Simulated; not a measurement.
# AlInSb2: the cost of one run

Computed with an electronic-structure code (DFT r2SCAN, scalar-relativistic, plane waves, PAW, unless a step's input says otherwise).

### Step 1. The system as given

The structure is tetragonal, space group P-4m2 (No. 115). The conventional cell has a = 4.506 Å, b = 4.506 Å, c = 6.349 Å, α = 90.00°, β = 90.00°, γ = 90.00°. Al (site symmetry -4m2) is surrounded by 4 Sb at 2.70 Å. In (site symmetry -4m2) has 4 Sb at 2.82 Å as nearest neighbours. Sb (site symmetry 2mm) is surrounded by 2 Al at 2.70 Å and 2 In at 2.82 Å.

Structure file:

```cif
data_structure
_symmetry_space_group_name_H-M 'P-4m2'
_symmetry_Int_Tables_number 115
_cell_length_a 4.5062
_cell_length_b 4.5062
_cell_length_c 6.3488
_cell_angle_alpha 90.000
_cell_angle_beta 90.000
_cell_angle_gamma 90.000
_cell_volume 128.92
loop_
_atom_site_label
_atom_site_type_symbol
_atom_site_symmetry_multiplicity
_atom_site_Wyckoff_symbol
_atom_site_fract_x
_atom_site_fract_y
_atom_site_fract_z
_atom_site_occupancy
Al1 Al 1 a 0.00000 0.00000 0.00000 1
In1 In 1 c 0.50000 0.50000 0.50000 1
Sb1 Sb 2 g 0.00000 0.50000 0.23337 1
```

It goes back to an entry of the Materials Project, which need not be the stable form.

The cell is taken as given, not relaxed at this level.

### Step 2. Zero of energy

Reference values: F = -19151.4705 eV; pressure -0.11 GPa; largest force 0.022 eV/Å; gap on the mesh 0.94 eV. It was computed beforehand with the settings of the runs below.

### Step 3. Setting up random displacements

All atoms are moved at random with no net shift, in some cells together with a random strain.

### Step 4. At rms move = 0.048 Å

File input.yaml:

```yaml
crystal:
  lattice:
    - [4.8621257587, -0.0283991364, -0.2249732945]
    - [-0.0283991364, 4.6983479034, 0.0238681103]
    - [-0.3169691863, 0.033628238, 6.5327679239]
  atoms:
    - { symbol: Al, position: [0.0124365444, -0.0008052978, -0.0065587314] }
    - { symbol: In, position: [0.498024908, 0.4956540482, 0.5037362527] }
    - { symbol: Sb, position: [-0.0019238979, 0.5074734143, 0.2368631024] }
    - { symbol: Sb, position: [0.4914624455, -0.0023221647, 0.7659593763] }
basis:
  ecutwfc: 500
kpoints:
  mp_grid: { grid: [6, 6, 4] }
hamiltonian:
  xc: r2scan
scf:
  occupations: { method: gaussian, width: 0.05 }
output:
  forces: true
  stress: true
  eigenvalues: true
  write_density: true
  write_potential: true
  elf: true
  volumetric_format: npy
```

Launch:

```
dft run input.yaml --threads 1 --pin off --max-ram 2560MiB --backend cpu --events-out ev --progress --plain --runs-dir out
```

What time and memory should one allow on 1 thread of AMD EPYC (Zen 3), shared host?

About 99 s, with a peak of 0.77 GiB.
